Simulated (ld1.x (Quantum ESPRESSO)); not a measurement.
# Pseudopotential generation for Au: TM, PBE

Aim: build the potential from the settings below, then test how well it stands in for the atom: other configurations, scattering, ghost states and the plane-wave cutoff that it needs.

Method: ld1.x (Quantum ESPRESSO) 7.5, PBE, scalar-relativistic.

**1. The atom and the settings**

The settings as typed:

* element: gold (Au, Z = 79)
* type: norm-conserving Troullier–Martins (Kleinman–Bylander form)
* frozen core: [Xe] 4f14
* valence charge: 11
* reference configuration: 5d10 6s1 6p0
* partial waves: 6s (bound): rc 2.55 bohr; 6p (bound, empty): rc 2.45 bohr; 5d (bound): rc 1.35 bohr
* local potential: all-electron potential smoothed inside 1.30 bohr (lloc = -2)
* core correction: Bessel-smoothed model core, default radius (core density twice the valence density)

The outer shells as boxes (Hund's rule for the drawing; the calculation is spin-unpolarised):

```
[Xe] core
4f [↑↓][↑↓][↑↓][↑↓][↑↓][↑↓][↑↓]
5d [↑↓][↑↓][↑↓][↑↓][↑↓]
6s [↑ ]
6p [  ][  ][  ]
```

The nodes and maxima of the atom's own shells, from an earlier all-electron run, set the scale for the radii.

All-electron outer shells of the reference configuration (PBE, scalar-relativistic, ld1.x):

| shell | level (eV) | outermost node (bohr) | outermost maximum (bohr) |
| --- | --- | --- | --- |
| 4f | -81.12 | – | 0.37 |
| 5p | -59.78 | 0.52 | 0.96 |
| 5d | -6.88 | 0.56 | 1.21 |
| 6s | -5.76 | 1.11 | 2.32 |
| 6p | -0.77 | 1.32 | 3.64 |

**2. Generation**

Contents of Au.in:

```
 &input
   title='Au', zed=79., rel=1, dft='PBE', iswitch=3,
   config='[Xe] 4f14 5d10 6s1 6p0',
   nld=3, rlderiv=2.75, eminld=-3.0, emaxld=5.0, deld=0.02
 /
 &inputp
   pseudotype=2, tm=.true., lloc=-2, rcloc=1.30,
   nlcc=.true., new_core_ps=.true.,
   file_pseudopw='Au.UPF', file_wfcaegen='ae.wfc', file_wfcncgen='nc.wfc', file_beta='beta', file_chi='chi'
 /
3
6S  1  0   1.00   0.00  2.55  2.55  0.0
6P  2  1   0.00   0.00  2.45  2.45  0.0
5D  3  2  10.00   0.00  1.35  1.35  0.0
 &test
   configts(1)='5d10 6s1 6p0'
 /
```

Launch:

```console
$ ld1.x < Au.in > Au.out
```

What the program wrote to Au.out (without the banner and most projector matrices):

```text
     Program LD1 v.7.5
     --------------------------- All-electron run ----------------------------

     Au
     scalar relativistic calculation

     atomic number is 79.00
     dft =PBE   lsd =0 sic =0 latt =0  beta=0.20 tr2=1.0E-14
     Exchange-correlation= PBE
                           (   1   4   3   4   0   0   0)
     mesh =1279 r(mesh) = 100.03820 a.u. xmin = -7.00 dx = 0.01250
     1 Ry =  13.60569312 eV, c = 137.03599908

     n l     nl                  e(Ry)          e(Ha)          e(eV)
     1 0     1S 1( 2.00)     -5937.8510     -2968.9255    -80788.5789
     2 0     2S 1( 2.00)     -1047.6448      -523.8224    -14253.9334
     2 1     2P 1( 6.00)      -905.5357      -452.7678    -12320.4405
     3 0     3S 1( 2.00)      -247.2699      -123.6349     -3364.2783
     3 1     3P 1( 6.00)      -206.0597      -103.0298     -2803.5848
     4 0     4S 1( 2.00)       -53.6700       -26.8350      -730.2170
     4 1     4P 1( 6.00)       -40.1602       -20.0801      -546.4072
     3 2     3D 1(10.00)      -162.0868       -81.0434     -2205.3027
     5 0     5S 1( 2.00)        -7.9649        -3.9825      -108.3683
     5 1     5P 1( 6.00)        -4.3939        -2.1969       -59.7817
     4 2     4D 1(10.00)       -23.9531       -11.9765      -325.8979
     4 3     4F 1(14.00)        -5.9624        -2.9812       -81.1221
     5 2     5D 1(10.00)        -0.5054        -0.2527        -6.8769
     6 0     6S 1( 1.00)        -0.4235        -0.2117        -5.7619
     6 1     6P 1( 0.00)        -0.0566        -0.0283        -0.7702

     final scf error:  3.7E-15 reached in  36 iterations

     Etot =  -38023.750736 Ry,  -19011.875368 Ha, -517339.483893 eV

     Ekin =   42555.914499 Ry,   21277.957249 Ha,  579002.713236 eV
     Encl =  -94627.523971 Ry,  -47313.761986 Ha,-1287473.052139 eV
     Eh   =   14772.435361 Ry,    7386.217681 Ha,  200989.222207 eV
     Exc  =    -724.576625 Ry,    -362.288312 Ha,   -9858.367198 eV

     normalization and overlap integrals

     s(1S/1S) =  1.000000  <r> =   0.0169  <r2> =    0.0004  r(max) =   0.0104
     s(2S/2S) =  1.000000  <r> =   0.0711  <r2> =    0.0060  r(max) =   0.0604
     s(2P/2P) =  1.000000  <r> =   0.0642  <r2> =    0.0050  r(max) =   0.0501
     s(3S/3S) =  1.000000  <r> =   0.1838  <r2> =    0.0386  r(max) =   0.1704
     s(3P/3P) =  1.000000  <r> =   0.1851  <r2> =    0.0397  r(max) =   0.1683
     s(4S/4S) =  1.000000  <r> =   0.4070  <r2> =    0.1869  r(max) =   0.3841
     s(4P/4P) =  1.000000  <r> =   0.4335  <r2> =    0.2136  r(max) =   0.4038
     s(3D/3D) =  1.000000  <r> =   0.1677  <r2> =    0.0329  r(max) =   0.1378
     s(5S/5S) =  1.000000  <r> =   0.9270  <r2> =    0.9644  r(max) =   0.8441
     s(5P/5P) =  1.000000  <r> =   1.0731  <r2> =    1.3040  r(max) =   0.9565
     s(4D/4D) =  1.000000  <r> =   0.4584  <r2> =    0.2428  r(max) =   0.4088
     s(4F/4F) =  1.000000  <r> =   0.4987  <r2> =    0.3015  r(max) =   0.3746
     s(5D/5D) =  1.000000  <r> =   1.6193  <r2> =    3.1846  r(max) =   1.2129
     s(6S/6S) =  1.000000  <r> =   2.8675  <r2> =    9.5123  r(max) =   2.3234
     s(6P/6P) =  1.000000  <r> =   5.0740  <r2> =   31.4105  r(max) =   3.6439

     ------------------------ End of All-electron run ------------------------

     --------------------- Generating NC pseudopotential ---------------------

      Generating local potential from pseudized AE potential:
      Matching radius rcloc =   1.3000
      Enforcing V''(0)=0 (lloc=-2)

      Local pseudo, rcloc= 1.291 Estimated cut-off energy=    19.28 Ry

      Computing core charge for nlcc:

       r > 1.02 : true rho core
      Core charge pseudized with two Bessel functions
      Integrated core pseudo-charge :  19.42

      Wfc   6S  rcut= 2.536  Using Troullier-Martins method

      Wfc   6P  rcut= 2.473  Using Troullier-Martins method

      Wfc   5D  rcut= 1.357  Using Troullier-Martins method

     ------------------- End of pseudopotential generation -------------------

     [... the all-electron block is printed once more ...]


     Computing logarithmic derivative in   2.75061
     Computing logarithmic derivative in   2.75061
     Computing the partial wave expansion
     R is outside the sphere for l=    0 j= 0.00
     R is outside the sphere for l=    1 j= 0.00
     R is outside the sphere for l=    2 j= 0.00

     ---------------------- Testing the pseudopotential ----------------------

     Au
     scalar relativistic calculation

     atomic number is 79.00   valence charge is 11.00
     dft =PBE   lsd =0 sic =0 latt =0  beta=0.20 tr2=1.0E-14
     mesh =1279 r(mesh) = 100.03820 xmin = -7.00 dx = 0.01250

     n l     nl             e AE (Ry)        e PS (Ry)    De AE-PS (Ry)
     3 2     5D   1(10.00)       -0.50544       -0.50544       -0.00001
     1 0     6S   1( 1.00)       -0.42349       -0.42350        0.00000
     2 1     6P   1( 0.00)       -0.05661       -0.05661       -0.00000

     eps = 7.5E-17  iter =  6

     Etot =  -38023.750736 Ry,  -19011.875368 Ha, -517339.483893 eV
     Etotps =  -113.176728 Ry,     -56.588364 Ha,   -1539.847835 eV

     Ekin =      49.219842 Ry,      24.609921 Ha,     669.670064 eV
     Encl =    -167.357597 Ry,     -83.678799 Ha,   -2277.016109 eV
     Ehrt =      64.110300 Ry,      32.055150 Ha,     872.265065 eV
     Ecxc =     -60.699723 Ry,     -30.349862 Ha,    -825.861810 eV
     (Ecc =     -45.374293 Ry,     -22.687146 Ha,    -617.348703 eV)
     Epseu=       1.550451 Ry,       0.775225 Ha,      21.094955 eV

     ---------------------- End of pseudopotential test ----------------------
```

It took 1.7 s on 1 thread, shared host. This counts the later configuration tests of the new file too.

Partial waves on a coarse radial grid (AE all-electron, PS pseudo):

```tsv
r (bohr)	5d AE	5d PS	6s AE	6s PS
0.128	0.2491	0.0049	-0.1344	0.0154
0.255	-0.2577	0.0369	0.1300	0.0317
0.382	-0.3950	0.1141	0.1484	0.0497
0.510	-0.1374	0.2410	-0.0866	0.0708
0.638	0.2114	0.4029	-0.2647	0.0959
0.765	0.5007	0.5704	-0.3036	0.1259
0.893	0.6984	0.7145	-0.2339	0.1626
1.020	0.8092	0.8108	-0.1058	0.2062
1.148	0.8555	0.8554	0.0432	0.2577
1.275	0.8573	0.8573	0.1866	0.3157
1.402	0.8313	0.8313	0.3132	0.3786
1.530	0.7887	0.7887	0.4192	0.4438
1.658	0.7377	0.7377	0.5028	0.5064
1.785	0.6838	0.6838	0.5652	0.5612
1.912	0.6297	0.6297	0.6096	0.6052
2.040	0.5768	0.5768	0.6390	0.6364
2.168	0.5267	0.5267	0.6554	0.6545
2.295	0.4802	0.4802	0.6614	0.6612
2.422	0.4371	0.4371	0.6589	0.6589
2.550	0.3972	0.3972	0.6498	0.6498
2.678	0.3606	0.3606	0.6356	0.6356
2.805	0.3274	0.3274	0.6175	0.6175
2.932	0.2972	0.2972	0.5966	0.5966
3.060	0.2695	0.2695	0.5734	0.5734
3.188	0.2445	0.2445	0.5489	0.5489
3.315	0.2218	0.2218	0.5238	0.5238
```

**3. Testing the new file in other configurations**

Contents of Au.test.in:

```
 &input
   title='Au', zed=79., rel=1, dft='PBE', iswitch=2,
   config='[Xe] 4f14 5d10 6s1 6p0'
 /
 &test
   file_pseudo='Au.UPF', nconf=8,
   configts(1)='5d10 6s1 6p0',
   configts(2)='5d10 6s0 6p0',
   configts(3)='5d9 6s0 6p0',
   configts(4)='5d8 6s0 6p0',
   configts(5)='5d9 6s1 6p1',
   configts(6)='5d9 6s2 6p0',
   configts(7)='5d9 6s1 6p0',
   configts(8)='5d10 6s0 6p1'
 /
```

Launch:

```console
$ ld1.x < Au.test.in > Au.test.out
```

Au.test.out, the pseudopotential blocks, each with the warnings that came before it:

```text
     ---------------------- Testing the pseudopotential ----------------------

     Au
     scalar relativistic calculation

     atomic number is 79.00   valence charge is 11.00
     dft =PBE   lsd =0 sic =0 latt =0  beta=0.20 tr2=1.0E-14
     mesh =1279 r(mesh) = 100.03820 xmin = -7.00 dx = 0.01250

     n l     nl             e AE (Ry)        e PS (Ry)    De AE-PS (Ry)
     3 2     5D   1(10.00)       -0.50544       -0.50544       -0.00001
     1 0     6S   1( 1.00)       -0.42349       -0.42350        0.00000
     2 1     6P   1( 0.00)       -0.05661       -0.05661       -0.00000

     eps = 9.8E-15  iter =  7

     Etot =  -38023.750736 Ry,  -19011.875368 Ha, -517339.483893 eV
     Etotps =  -113.176728 Ry,     -56.588364 Ha,   -1539.847828 eV

     Ekin =      49.219842 Ry,      24.609921 Ha,     669.670064 eV
     Encl =    -167.357596 Ry,     -83.678798 Ha,   -2277.016095 eV
     Ehrt =      64.110299 Ry,      32.055150 Ha,     872.265057 eV
     Ecxc =     -60.699723 Ry,     -30.349862 Ha,    -825.861808 eV
     (Ecc =     -45.374293 Ry,     -22.687146 Ha,    -617.348703 eV)
     Epseu=       1.550451 Ry,       0.775225 Ha,      21.094954 eV

     ---------------------- End of pseudopotential test ----------------------

     ---------------------- Testing the pseudopotential ----------------------

     Au
     [...]
     n l     nl             e AE (Ry)        e PS (Ry)    De AE-PS (Ry)
     3 2     5D   1(10.00)       -1.12658       -1.12579       -0.00080
     1 0     6S   1( 0.00)       -0.97100       -0.97309        0.00209
     2 1     6P   1( 0.00)       -0.49333       -0.49460        0.00127

     eps = 3.4E-16  iter =  7

     Etot =  -38023.059216 Ry,  -19011.529608 Ha, -517330.075284 eV
     Etotps =  -112.484030 Ry,     -56.242015 Ha,   -1530.423187 eV
     dEtot_ae =       0.691520 Ry
     dEtot_ps =       0.692698 Ry,   Delta E=      -0.001178 Ry

     [...]
     ---------------------- End of pseudopotential test ----------------------

     Warning: n=2, l=1 expected 0 nodes, found 1
     ---------------------- Testing the pseudopotential ----------------------

     Au
     [...]
     n l     nl             e AE (Ry)        e PS (Ry)    De AE-PS (Ry)
     3 2     5D   1( 9.00)       -2.00902       -2.01313        0.00411
     1 0     6S   1( 0.00)       -1.67262       -1.67515        0.00253
     2 1     6P   1( 0.00)       -1.07406       -1.07406        0.00000

     eps = 2.7E-16  iter =  7

     Etot =  -38021.500442 Ry,  -19010.750221 Ha, -517308.867094 eV
     Etotps =  -110.923875 Ry,     -55.461937 Ha,   -1509.196202 eV
     dEtot_ae =       2.250293 Ry
     dEtot_ps =       2.252853 Ry,   Delta E=      -0.002560 Ry

     [...]
     ---------------------- End of pseudopotential test ----------------------

     ---------------------- Testing the pseudopotential ----------------------

     Au
     [...]
     n l     nl             e AE (Ry)        e PS (Ry)    De AE-PS (Ry)
     3 2     5D   1( 8.00)       -2.98610       -3.00192        0.01581  !
     1 0     6S   1( 0.00)       -2.44533       -2.45111        0.00578  !
     2 1     6P   1( 0.00)       -1.73688       -1.73688        0.00000

     eps = 9.0E-17  iter =  7

     Etot =  -38019.010518 Ry,  -19009.505259 Ha, -517274.989951 eV
     Etotps =  -108.424061 Ry,     -54.212030 Ha,   -1475.184499 eV
     dEtot_ae =       4.740217 Ry
     dEtot_ps =       4.752667 Ry,   Delta E=      -0.012450 Ry

     [...]
     ---------------------- End of pseudopotential test ----------------------

     BEWARE! Errors in PS-KS equations
     Warning: n=1, l=0 expected 0 nodes, found 1
     ---------------------- Testing the pseudopotential ----------------------

     Au
     [...]
     n l     nl             e AE (Ry)        e PS (Ry)    De AE-PS (Ry)
     3 2     5D   1( 9.00)       -0.80785       -1.30249        0.49464  !
     1 0     6S   1( 1.00)       -0.59863       -1.05360        0.45497  !
     2 1     6P   1( 1.00)       -0.15364       -0.15364        0.00000

     eps = 5.0E-15  iter = 21

     Etot =  -38023.199732 Ry,  -19011.599866 Ha, -517331.987110 eV
     Etotps =  -112.437836 Ry,     -56.218918 Ha,   -1529.794695 eV
     dEtot_ae =       0.551003 Ry
     dEtot_ps =       0.738892 Ry,   Delta E=      -0.187888 Ry

     [...]
     ---------------------- End of pseudopotential test ----------------------

     ---------------------- Testing the pseudopotential ----------------------

     Au
     [...]
     n l     nl             e AE (Ry)        e PS (Ry)    De AE-PS (Ry)
     3 2     5D   1( 9.00)       -0.65775       -0.66238        0.00463
     1 0     6S   1( 2.00)       -0.48970       -0.48753       -0.00217
     2 1     6P   1( 0.00)       -0.08110       -0.07946       -0.00164

     eps = 2.1E-16  iter = 10

     Etot =  -38023.626286 Ry,  -19011.813143 Ha, -517337.790677 eV
     Etotps =  -113.049436 Ry,     -56.524718 Ha,   -1538.115928 eV
     dEtot_ae =       0.124449 Ry
     dEtot_ps =       0.127292 Ry,   Delta E=      -0.002843 Ry

     [...]
     ---------------------- End of pseudopotential test ----------------------

     ---------------------- Testing the pseudopotential ----------------------

     Au
     [...]
     n l     nl             e AE (Ry)        e PS (Ry)    De AE-PS (Ry)
     3 2     5D   1( 9.00)       -1.29887       -1.30249        0.00362
     1 0     6S   1( 1.00)       -1.05448       -1.05360       -0.00088
     2 1     6P   1( 0.00)       -0.54241       -0.54241        0.00000

     eps = 8.6E-16  iter =  9

     Etot =  -38022.859664 Ry,  -19011.429832 Ha, -517327.360245 eV
     Etotps =  -112.284199 Ry,     -56.142100 Ha,   -1527.704355 eV
     dEtot_ae =       0.891072 Ry
     dEtot_ps =       0.892529 Ry,   Delta E=      -0.001457 Ry

     [...]
     ---------------------- End of pseudopotential test ----------------------

     ---------------------- Testing the pseudopotential ----------------------

     Au
     [...]
     n l     nl             e AE (Ry)        e PS (Ry)    De AE-PS (Ry)
     3 2     5D   1(10.00)       -0.66180       -0.66190        0.00010
     1 0     6S   1( 0.00)       -0.53951       -0.54033        0.00082
     2 1     6P   1( 1.00)       -0.13377       -0.13394        0.00017

     eps = 6.2E-16  iter = 10

     Etot =  -38023.364987 Ry,  -19011.682494 Ha, -517334.235523 eV
     Etotps =  -112.790539 Ry,     -56.395269 Ha,   -1534.593458 eV
     dEtot_ae =       0.385748 Ry
     dEtot_ps =       0.386189 Ry,   Delta E=      -0.000441 Ry

     [...]
     ---------------------- End of pseudopotential test ----------------------
```

1 test gave no usable energy difference (5d9 6s1 6p1).

The tests as a table, with energies relative to 5d10 6s1 6p0. A star marks tests that logged a warning.

| valence configuration | charge | ΔE all-electron (eV) | error AE − PS (meV) |
| --- | --- | --- | --- |
| 5d10 6s0 6p0 | +1 | 9.409 | -16 |
| 5d9 6s0 6p0 * | +2 | 30.617 | -35 |
| 5d8 6s0 6p0 | +3 | 64.494 | -169 |
| 5d9 6s2 6p0 | 0 | 1.693 | -39 |
| 5d9 6s1 6p0 | +1 | 12.124 | -20 |
| 5d10 6s0 6p1 | 0 | 5.248 | -6.0 |

**4. Logarithmic derivatives**

Taken from the files of the generation run. The phase is arctan(r·u′/u) with u = r·R, unwrapped, with energies in Ry. A pole is an energy at which the radial function vanishes at the test radius. The pseudo phase is shifted by a multiple of π to meet the all-electron one at the reference energy. Levels narrower than the energy grid can be missing from the poles. The last column is the largest difference on the grid between −1 and +1 Ry.

| channel | radius (bohr) | reference (Ry) | poles AE | poles PS | window around the reference with phases within 0.05 rad (Ry) | largest difference near zero (rad) |
| --- | --- | --- | --- | --- | --- | --- |
| s | 2.75 | -0.42 | 1.15 | 1.10 | below 2.6 | 0.005 |
| p | 2.75 | -0.06 | 2.70 | -1.30, 2.65 | -1.2 to 4.4 | 0.009 |
| d | 2.75 | -0.51 | -0.24 | -0.24 | the whole range | 0.000 |

Phases (rad) along the scan:

```tsv
E (Ry)	p AE	p PS	d AE	d PS
-3.00	1.351	4.483	1.360	1.360
-2.52	1.327	4.458	1.339	1.339
-2.04	1.295	4.422	1.308	1.308
-1.56	1.248	4.357	1.256	1.256
-1.08	1.175	1.198	1.119	1.119
-0.60	1.038	1.043	-0.536	-0.536
-0.12	0.708	0.708	-1.644	-1.644
0.36	-0.208	-0.203	-1.789	-1.789
0.84	-1.032	-1.027	-1.901	-1.901
1.32	-1.322	-1.319	-2.065	-2.067
1.80	-1.450	-1.450	-2.433	-2.440
2.28	-1.524	-1.527	-3.368	-3.385
2.76	-1.577	-1.583	-4.134	-4.143
3.24	-1.620	-1.631	-4.412	-4.417
3.72	-1.660	-1.681	-4.538	-4.542
4.20	-1.703	-1.742	-4.612	-4.615
4.68	-1.757	-1.839	-4.661	-4.664
```

**5. Cutoff and ghost test in a Bessel basis**

A separate test, outside the generator: the pseudo-atom's Hamiltonian at the reference potential is diagonalised in spherical Bessel functions j_l(qr) that vanish at 20 bohr, with q² up to the cutoff.

All-electron valence levels (Ry): 6s -0.4235, 6p -0.0566, 5d -0.5054. The lowest levels of each channel (Ry) by cutoff; the last column sums, over occupied levels, occupation times the distance from the level at 400 Ry. A positive value at high cutoff is not a bound level.

```tsv
cutoff (Ry)	s #1	s #2	p #1	p #2	d #1	f #1	Σ f·Δε (mRy)
8	-1.3992	-0.4162	-0.0563	0.0581	0.0509	0.1148	5570.9
12	-3.4926	-0.4189	-0.0566	0.0581	-0.0751	0.1148	4308.5
18	-5.0035	-0.4227	-0.5304	-0.0565	-0.3140	0.1148	1915.5
25	-5.4174	-0.4234	-1.1244	-0.0565	-0.4370	0.1148	684.4
35	-5.5310	-0.4234	-1.2944	-0.0565	-0.4988	0.1148	66.9
45	-5.5351	-0.4235	-1.3161	-0.0565	-0.5043	0.1148	11.1
55	-5.5354	-0.4235	-1.3177	-0.0565	-0.5045	0.1148	9.6
70	-5.5363	-0.4235	-1.3181	-0.0565	-0.5051	0.1148	3.5
90	-5.5367	-0.4235	-1.3187	-0.0565	-0.5054	0.1148	0.3
110	-5.5367	-0.4235	-1.3187	-0.0565	-0.5054	0.1148	0.2
400	-5.5367	-0.4235	-1.3187	-0.0565	-0.5054	0.1148	0.0
```

The sum stays within 10 mRy from 55 Ry and within 1 mRy from 90 Ry. The sum leaves out empty levels, which can need more. Ghost test: ghost states, bound below the all-electron valence or empty levels of the same l: s at -75.3 eV, p at -17.9 eV.

**6. Results**

| quantity | value |
| --- | --- |
| cutoffs for 10 and 1 mRy, occupied levels | 55 Ry and 90 Ry |
| bound ghosts | s at -75.33 eV, p at -17.94 eV |
| largest test error (AE − PS) | -169 meV, for 5d8 6s0 6p0 (1 test unsolved) |
| largest phase difference near zero energy, channels read | 0.009 rad |

**Reading.** It has a bound ghost (s, p), a state that the atom doesn't have, and that rules the file out. By total energies transferability is fair for so large an energy: the largest error is 169 meV on 64.5 eV, for 5d8 6s0 6p0. That test lies far up in energy; among those under 40 eV, nearer to bonding, the largest error is 39 meV. Of the tests 1 gave no usable energy difference, which is a warning in itself. By its cutoff, 55 Ry for the looser tolerance, it is of middling hardness. The slowest occupied level is 5d: taken alone it needs 55 Ry to come within 1 mRy, against 18 Ry for 6s. Near zero energy the phases of the channels with partial waves agree within 0.009 rad. The pseudo curves have a pole with no partner nearby in the atom's: p at -1.30 Ry. These are tests on the free atom; a crystal test is still owed.
